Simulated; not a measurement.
# GaSb: how the settings move a single-point run

Aim: see which settings change the result for GaSb, by how much, and at what cost. The cell is built on a prototype (wurtzite) and needn't be the phase found in nature.

Program: an electronic-structure code. Level of theory: reference: DFT, PBE, plane waves, PAW. These are calculated values, not measurements.

4 further runs of the same task are left out: 1 for a known fault of the program, 3 that didn't finish.

## (1) The system as given

Symmetry: P6_3mc, No. 186, hexagonal system. Conventional cell: a = 4.324 Å, b = 4.324 Å, c = 7.120 Å, α = 90.00°, β = 90.00°, γ = 120.00°. Ga (site symmetry 3m) is surrounded by 4 Sb at 2.65 to 2.66 Å. Sb (site symmetry 3m) is surrounded by 4 Ga at 2.65 to 2.66 Å.

Coordinates:

```
Ga Sb
1.0
     4.32364    0.00000    0.00000
    -2.16182    3.74438    0.00000
     0.00000    0.00000    7.11996
Ga Sb
2 2
Direct
  0.33333 0.66667 0.00045
  0.66667 0.33333 0.50045
  0.33333 0.66667 0.37455
  0.66667 0.33333 0.87455
```

## (2) Reference

input.yaml reads:

```yaml
crystal:
  lattice:
    - [4.3236388108, 0.0, 0.0]
    - [-2.1618194054, 3.7443810469, 0.0]
    - [0.0, 0.0, 7.1199593586]
  atoms:
    - { symbol: Ga, position: [0.3333333333, 0.6666666667, 0.0004501398] }
    - { symbol: Ga, position: [0.6666666667, 0.3333333333, 0.5004501398] }
    - { symbol: Sb, position: [0.3333333333, 0.6666666667, 0.3745498602] }
    - { symbol: Sb, position: [0.6666666667, 0.3333333333, 0.8745498602] }
kpoints:
  mp_grid: { grid: [6, 6, 4] }
hamiltonian:
  xc: pbe
scf:
  occupations: { method: fermi_dirac, width: 0.02 }
  n_extra_bands: 5
output:
  forces: true
  stress: true
  eigenvalues: true
```

Launch:

```bash
$ dft run input.yaml --threads 4 --pin off --max-ram 3686MiB --backend cpu --events-out ev --progress --plain --runs-dir out
```

Log, cut to the lines that bear on the results:

```text
Warning: RAYON_NUM_THREADS=4 ignored (pool sized by the plan → 4); use --threads N
scf.n_extra_bands = 5 over 28 filled bands (N_el = 56.0): the run solves 33 bands
[...]
Pseudopotentials: kind: paw
Pseudopotential: Ga, paw, valence charge 13, recommended cutoff 420 eV (normal), Ga.paw
Pseudopotential: Sb, paw, valence charge 15, recommended cutoff 420 eV (normal), Sb.paw
Functional definition: PBE
[...]
Crystal: 4 atoms, lattice volume = 115.268 Å³
Basis set: ecut = 420 eV, 2249 PW (Γ), exchange–correlation on 60×60×96 points (8 copies of the dense FFT grid, shifted against one another)
Bands: 33, of which v1, the nominal top of the filled ones, is band 28 counted from 1 (27 counted from 0)
Symmetry: 12 space group operations
Space group: P63mc (ITA 186), of the structure as read, at distance tolerance 4.9e-5 Å
k-points: 21 of 144 (time reversal used)
[...]
SCF iter   1: F=—  HF=-20535.574717 eV  |F-HF|=—  |Δ(HF+E_count)|=         —  Δρ=1.14e-3  dr2=1.65e-3  ethr=1.77e-3  ⟨swp⟩=7.0  Hψ=2910  notcnv=0
[...]
SCF iter   7: F=-20535.571925 eV  HF=-20535.571925 eV  |F-HF|=1.03e-9  |Δ(HF+E_count)|=   3.74e-7  Δρ=2.79e-6  dr2=1.27e-8  ethr=1.79e-10  ⟨swp⟩=8.4  Hψ=2980  notcnv=0
[...]
SCF converged after 7 iterations
Free energy (F): -20535.571925 eV
[...]
E sigma→0 (E₀):  -20535.571655 eV
Entropy (-TS):   -0.000539 eV (-0.135 meV/atom)
Fermi energy:    7.738822 eV
[...]
--- Forces (eV/Å), atoms counted from 1 ---
  atom   1  Ga    -0.00000000    -0.00000000     0.01116158
  atom   2  Ga    -0.00000000     0.00000000     0.01116158
  atom   3  Sb    -0.00000000    -0.00000000    -0.01116191
  atom   4  Sb    -0.00000000     0.00000000    -0.01116191
[...]
--- Stress (GPa, compression-positive) ---
        1.986230       0.000000       0.000000
        0.000000       1.986230      -0.000000
        0.000000      -0.000000       1.966877
  P = ⅓ Tr σ = 1.9798 GPa (19.798 kbar)
--- Band table (eV; the first three rows and the last of 21) ---
[...]
```

Wall time 1.6 s (4 threads of an x86-64 CPU, shared host); peak memory 0.54 GiB.

## (3) A further run, with the input changed

Edit input.yaml of step 2 so:

```diff
@@ -16,3 +16,3 @@
   occupations: { method: fermi_dirac, width: 0.02 }
-  n_extra_bands: 5
+  n_extra_bands: 0
 output:
```

Launch:

```bash
$ dft run input.yaml --threads 4 --pin off --max-ram 3686MiB --backend cpu --events-out ev --progress --plain --runs-dir out
```

Log:

```text
Error: inconsistent input (scf.n_extra_bands, scf.occupations.method): n_bands = 28 leaves no empty band above the 28 bands per channel that the deck's 56 electrons occupy, and the occupations search for the Fermi level (a smearing at a finite width, or tetrahedra): a level found among occupied bands alone can fill a metal as an insulator; raise scf.n_extra_bands until at least 29 bands are solved (omitted, it auto-derives to 34) (see scf.n_extra_bands in the input reference)
```

Wall time 0.04 s (4 threads, shared host); peak memory 0.12 GiB.

## (4) Diagnosis

The program refused the input before any cycle. Its message: «inconsistent input (scf.n_extra_bands, scf.occupations.method): n_bands = 28 leaves no empty band above the 28 bands per channel that the deck's 56 electrons occupy ...»

Look at the input: scf.n_extra_bands is 0. The band count leaves no room above the highest filled state.

The cure: set scf.n_extra_bands to 5.

## (5) Changing settings: mp_grid.grid [3, 3, 3]

Edit input.yaml of step 2 so:

```diff
@@ -11,3 +11,3 @@
 kpoints:
-  mp_grid: { grid: [6, 6, 4] }
+  mp_grid: { grid: [3, 3, 3] }
 hamiltonian:
```

Launch:

```bash
$ dft run input.yaml --threads 4 --pin off --max-ram 3686MiB --backend cpu --events-out ev --progress --plain --runs-dir out
```

Log, cut to the lines that bear on the results:

```text
Warning: RAYON_NUM_THREADS=4 ignored (pool sized by the plan → 4); use --threads N
scf.n_extra_bands = 5 over 28 filled bands (N_el = 56.0): the run solves 33 bands
[...]
[... 4 set-up lines as earlier in the session ...]
[...]
Crystal: 4 atoms, lattice volume = 115.268 Å³
Basis set: ecut = 420 eV, 2249 PW (Γ), exchange–correlation on 60×60×96 points (8 copies of the dense FFT grid, shifted against one another)
Bands: 33, of which v1, the nominal top of the filled ones, is band 28 counted from 1 (27 counted from 0)
[... 2 set-up lines as earlier in the session ...]
k-points: 6 of 27 (time reversal used)
[...]
SCF iter   1: F=—  HF=-20534.984417 eV  |F-HF|=—  |Δ(HF+E_count)|=         —  Δρ=2.98e-3  dr2=1.11e-2  ethr=1.77e-3  ⟨swp⟩=6.2  Hψ=812  notcnv=0
[...]
SCF iter   7: F=-20534.981306 eV  HF=-20534.981306 eV  |F-HF|=1.81e-8  |Δ(HF+E_count)|=   7.82e-8  Δρ=3.02e-6  dr2=4.16e-9  ethr=1.79e-10  ⟨swp⟩=8.3  Hψ=880  notcnv=0
[...]
SCF converged after 7 iterations
Free energy (F): -20534.981306 eV
[...]
E sigma→0 (E₀):  -20534.979814 eV
Entropy (-TS):   -0.002985 eV (-0.746 meV/atom)
Fermi energy:    7.786304 eV
[...]
--- Forces (eV/Å), atoms counted from 1 ---
  atom   1  Ga     0.00000000    -0.00000000     0.09111597
  atom   2  Ga     0.00000000     0.00000000     0.09111597
  atom   3  Sb     0.00000000    -0.00000000    -0.09110860
  atom   4  Sb    -0.00000000     0.00000000    -0.09110860
[...]
--- Stress (GPa, compression-positive) ---
        3.710996       0.000000       0.000000
        0.000000       3.710996      -0.000000
        0.000000      -0.000000       1.727992
  P = ⅓ Tr σ = 3.0500 GPa (30.500 kbar)
--- Band table (eV; the first three rows and the last of 6) ---
[...]
```

Wall time 0.71 s (4 threads of an x86-64 CPU, shared host); peak memory 0.51 GiB.

Changing the k-point mesh moves the energy by +147.7 meV/atom, and the pressure goes from 2.0 to 3.0 GPa and the largest force goes from 0.01 to 0.09 eV/Å. The energy is not variational in the mesh, so the sign tells nothing. Cost: 0.71 s against 1.6 s.

## (6) Changed: accuracy high

Edit input.yaml of step 2 so:

```diff
@@ -21 +21,2 @@
   eigenvalues: true
+accuracy: high
```

Launch:

```bash
$ dft run input.yaml --threads 4 --pin off --max-ram 3686MiB --backend cpu --events-out ev --progress --plain --runs-dir out
```

Log, cut to the lines that bear on the results:

```text
Warning: RAYON_NUM_THREADS=4 ignored (pool sized by the plan → 4); use --threads N
scf.n_extra_bands = 5 over 28 filled bands (N_el = 56.0): the run solves 33 bands
[...]
[... 4 set-up lines as earlier in the session ...]
[...]
Crystal: 4 atoms, lattice volume = 115.268 Å³
Basis set: ecut = 420 eV, 2249 PW (Γ), exchange–correlation on 72×72×108 points (8 copies of the dense FFT grid, shifted against one another)
Bands: 33, of which v1, the nominal top of the filled ones, is band 28 counted from 1 (27 counted from 0)
[... 2 set-up lines as earlier in the session ...]
k-points: 21 of 144 (time reversal used)
[...]
SCF iter   1: F=—  HF=-20535.574474 eV  |F-HF|=—  |Δ(HF+E_count)|=         —  Δρ=1.14e-3  dr2=1.64e-3  ethr=1.77e-3  ⟨swp⟩=6.9  Hψ=2902  notcnv=0
[...]
SCF iter  10: F=-20535.571925 eV  HF=-20535.571925 eV  |F-HF|=0.00e0  |Δ(HF+E_count)|=  7.28e-12  Δρ=2.50e-8  dr2=6.83e-13  ethr=1.00e-12  ⟨swp⟩=4.9  Hψ=2422  notcnv=0
[...]
SCF converged after 10 iterations
Free energy (F): -20535.571925 eV
[...]
E sigma→0 (E₀):  -20535.571655 eV
Entropy (-TS):   -0.000539 eV (-0.135 meV/atom)
Fermi energy:    7.738865 eV
[...]
--- Forces (eV/Å), atoms counted from 1 ---
  atom   1  Ga     0.00000000    -0.00000000     0.01116306
  atom   2  Ga     0.00000000     0.00000000     0.01116306
  atom   3  Sb     0.00000000    -0.00000000    -0.01116304
  atom   4  Sb     0.00000000     0.00000000    -0.01116304
[...]
--- Stress (GPa, compression-positive) ---
        1.986183       0.000000       0.000000
        0.000000       1.986183      -0.000000
        0.000000      -0.000000       1.966891
  P = ⅓ Tr σ = 1.9798 GPa (19.798 kbar)
--- Band table (eV; the first three rows and the last of 21) ---
[...]
```

Wall time 2.1 s (4 threads of an x86-64 CPU, shared host); peak memory 0.56 GiB.

The changed input (accuracy level) leaves the energy the same to the digits printed.

## (7) Changed: mp_grid.shift [0.5, 0.5, 0.5]

Edit input.yaml of step 2 so:

```diff
@@ -11,3 +11,3 @@
 kpoints:
-  mp_grid: { grid: [6, 6, 4] }
+  mp_grid: { grid: [6, 6, 4], shift: [0.5, 0.5, 0.5] }
 hamiltonian:
```

Launch:

```bash
$ dft run input.yaml --threads 4 --pin off --max-ram 3686MiB --backend cpu --events-out ev --progress --plain --runs-dir out
```

Log, cut to the lines that bear on the results:

```text
Warning: crystal.symmetry: narrowed to the stabiliser of the k-point mesh — unitary ops 12 → 4; excluded 8 operations that carry a point of the 6×6×4 mesh (shift [0.5, 0.5, 0.5]) off the mesh (the run samples exactly the mesh kpoints.mp_grid names, as under crystal.symmetry.detect: false, [...]
Warning: RAYON_NUM_THREADS=4 ignored (pool sized by the plan → 4); use --threads N
scf.n_extra_bands = 5 over 28 filled bands (N_el = 56.0): the run solves 33 bands
[...]
[... 4 set-up lines as earlier in the session ...]
[...]
Crystal: 4 atoms, lattice volume = 115.268 Å³
Basis set: ecut = 420 eV, 2249 PW (Γ), exchange–correlation on 60×60×96 points (8 copies of the dense FFT grid, shifted against one another)
Bands: 33, of which v1, the nominal top of the filled ones, is band 28 counted from 1 (27 counted from 0)
Symmetry: 4 space group operations
k-points: 24 of 144 (time reversal used)
[...]
SCF iter   1: F=—  HF=-20535.614078 eV  |F-HF|=—  |Δ(HF+E_count)|=         —  Δρ=1.24e-3  dr2=2.44e-3  ethr=1.77e-3  ⟨swp⟩=7.0  Hψ=3333  notcnv=0
[...]
SCF iter   7: F=-20535.611065 eV  HF=-20535.611065 eV  |F-HF|=1.91e-9  |Δ(HF+E_count)|=   3.61e-7  Δρ=3.06e-6  dr2=1.09e-8  ethr=1.79e-10  ⟨swp⟩=8.8  Hψ=3375  notcnv=0
[...]
SCF converged after 7 iterations
Free energy (F): -20535.611065 eV
[...]
E sigma→0 (E₀):  -20535.611065 eV
Fermi energy:    7.908529 eV
[...]
--- Forces (eV/Å), atoms counted from 1 ---
  atom   1  Ga    -0.00547499     0.00316099    -0.00514245
  atom   2  Ga     0.00547499    -0.00316099    -0.00514245
  atom   3  Sb    -0.00714850     0.00412719     0.00514113
  atom   4  Sb     0.00714850    -0.00412719     0.00514113
[...]
--- Stress (GPa, compression-positive) ---
        1.740419       0.132464       0.000000
        0.132464       1.893375      -0.000000
        0.000000      -0.000000       2.062741
  P = ⅓ Tr σ = 1.8988 GPa (18.988 kbar)
--- Band table (eV; the first three rows and the last of 24) ---
[...]
```

Run time: 1.9 s. Hardware: 4 threads of an x86-64 CPU, shared host; peak memory 0.53 GiB.

Changing the k-point mesh moves the energy by -9.8 meV/atom, and a gap of 0.74 eV opens on the mesh. The energy is not variational in the mesh, so the sign tells nothing. A gap read on a mesh depends on which points the mesh holds, and a coarse mesh shifts the density too.

## (8) Variant: occupations.width 0.001

Edit input.yaml of step 2 so:

```diff
@@ -15,3 +15,3 @@
 scf:
-  occupations: { method: fermi_dirac, width: 0.02 }
+  occupations: { method: fermi_dirac, width: 0.001 }
   n_extra_bands: 5
```

Launch:

```bash
$ dft run input.yaml --threads 4 --pin off --max-ram 3686MiB --backend cpu --events-out ev --progress --plain --runs-dir out
```

Log, cut to the lines that bear on the results:

```text
Warning: RAYON_NUM_THREADS=4 ignored (pool sized by the plan → 4); use --threads N
scf.n_extra_bands = 5 over 28 filled bands (N_el = 56.0): the run solves 33 bands
[...]
[... 4 set-up lines as earlier in the session ...]
[...]
Crystal: 4 atoms, lattice volume = 115.268 Å³
Basis set: ecut = 420 eV, 2249 PW (Γ), exchange–correlation on 60×60×96 points (8 copies of the dense FFT grid, shifted against one another)
Bands: 33, of which v1, the nominal top of the filled ones, is band 28 counted from 1 (27 counted from 0)
[... 2 set-up lines as earlier in the session ...]
k-points: 21 of 144 (time reversal used)
[...]
SCF iter   1: F=—  HF=-20535.574237 eV  |F-HF|=—  |Δ(HF+E_count)|=         —  Δρ=1.13e-3  dr2=1.69e-3  ethr=1.77e-3  ⟨swp⟩=7.0  Hψ=2920  notcnv=0
[...]
SCF iter   7: F=-20535.571436 eV  HF=-20535.571436 eV  |F-HF|=4.01e-8  |Δ(HF+E_count)|=   1.14e-7  Δρ=7.19e-6  dr2=5.67e-8  ethr=1.79e-10  ⟨swp⟩=7.5  Hψ=3426  notcnv=0
[...]
SCF converged after 7 iterations
Free energy (F): -20535.571436 eV
[...]
E sigma→0 (E₀):  -20535.571426 eV
Entropy (-TS):   -0.000020 eV (-0.005 meV/atom)
Fermi energy:    7.726733 eV
[...]
--- Forces (eV/Å), atoms counted from 1 ---
  atom   1  Ga     0.00000000    -0.00000000     0.01646713
  atom   2  Ga     0.00000000     0.00000000     0.01646713
  atom   3  Sb    -0.00000000    -0.00000000    -0.01644492
  atom   4  Sb     0.00000000     0.00000000    -0.01644492
[...]
--- Stress (GPa, compression-positive) ---
        2.019746       0.000000       0.000000
        0.000000       2.019746      -0.000000
        0.000000      -0.000000       2.002367
  P = ⅓ Tr σ = 2.0140 GPa (20.140 kbar)
--- Band table (eV; the first three rows and the last of 21) ---
[...]
```

Run time: 1.7 s. Hardware: 4 threads of an x86-64 CPU, shared host; peak memory 0.55 GiB.

Changing the smearing hardly moves the energy: +0.1 meV/atom.

## (9) Side by side

| run | ending | energy change | pressure (GPa) | gap (eV) | force (eV/Å) | cycles | time |
| --- | --- | --- | --- | --- | --- | --- | --- |
| reference | converged | 0 | 2.0 | 0.00 | 0.01 | 7 | 1.6 s |
| 1: n_extra_bands 0 | refused | - | - | - | - | - | 0.04 s |
| 2: mp_grid.grid [3, 3, 3] | converged | +147.7 meV/atom | 3.0 | 0.00 | 0.09 | 7 | 0.71 s |
| 3: accuracy high | converged | 0.0 meV/atom | 2.0 | 0.00 | 0.01 | 10 | 2.1 s |
| 4: mp_grid.shift [0.5, 0.5, 0.5] | converged | -9.8 meV/atom | 1.9 | 0.74 | 0.01 | 7 | 1.9 s |
| 5: occupations.width 0.001 | converged | +0.1 meV/atom (σ→0) | 2.0 | 0.00 | 0.02 | 7 | 1.7 s |

Residual by cycle in the longest SCF loop of each run; runs are numbered as in the table. The quantity is the density residual dr2, in eV.

| cycle | reference | run 2 | run 3 | run 4 | run 5 |
| --- | --- | --- | --- | --- | --- |
| 1 | 0.00165 | 0.0111 | 0.00164 | 0.00244 | 0.00169 |
| 2 | 6.9e-4 | 0.00227 | 6.9e-4 | 0.00101 | 7.5e-4 |
| 3 | 1.8e-4 | 5.4e-4 | 1.8e-4 | 2.2e-4 | 2.1e-4 |
| 4 | 2.6e-5 | 9.0e-5 | 2.6e-5 | 3.1e-5 | 4.1e-5 |
| 5 | 3.7e-6 | 3.6e-6 | 3.8e-6 | 3.9e-6 | 8.3e-6 |
| 6 | 2.1e-7 | 1.4e-7 | 1.9e-7 | 2.0e-7 | 5.3e-7 |
| 7 | 1.3e-8 | 4.2e-9 | 1.0e-8 | 1.1e-8 | 5.7e-8 |
| 8 | - | - | 3.9e-10 | - | - |
| 9 | - | - | 7.9e-11 | - | - |
| 10 | - | - | 6.8e-13 | - | - |

Semilocal functionals close small gaps, so the missing gap need not be the real solid's. Of the variants the dearest is «accuracy high» (2.1 s), the cheapest «mp_grid.grid [3, 3, 3]» (0.71 s), on a shared host. 1 of the 5 altered inputs did not end normally.
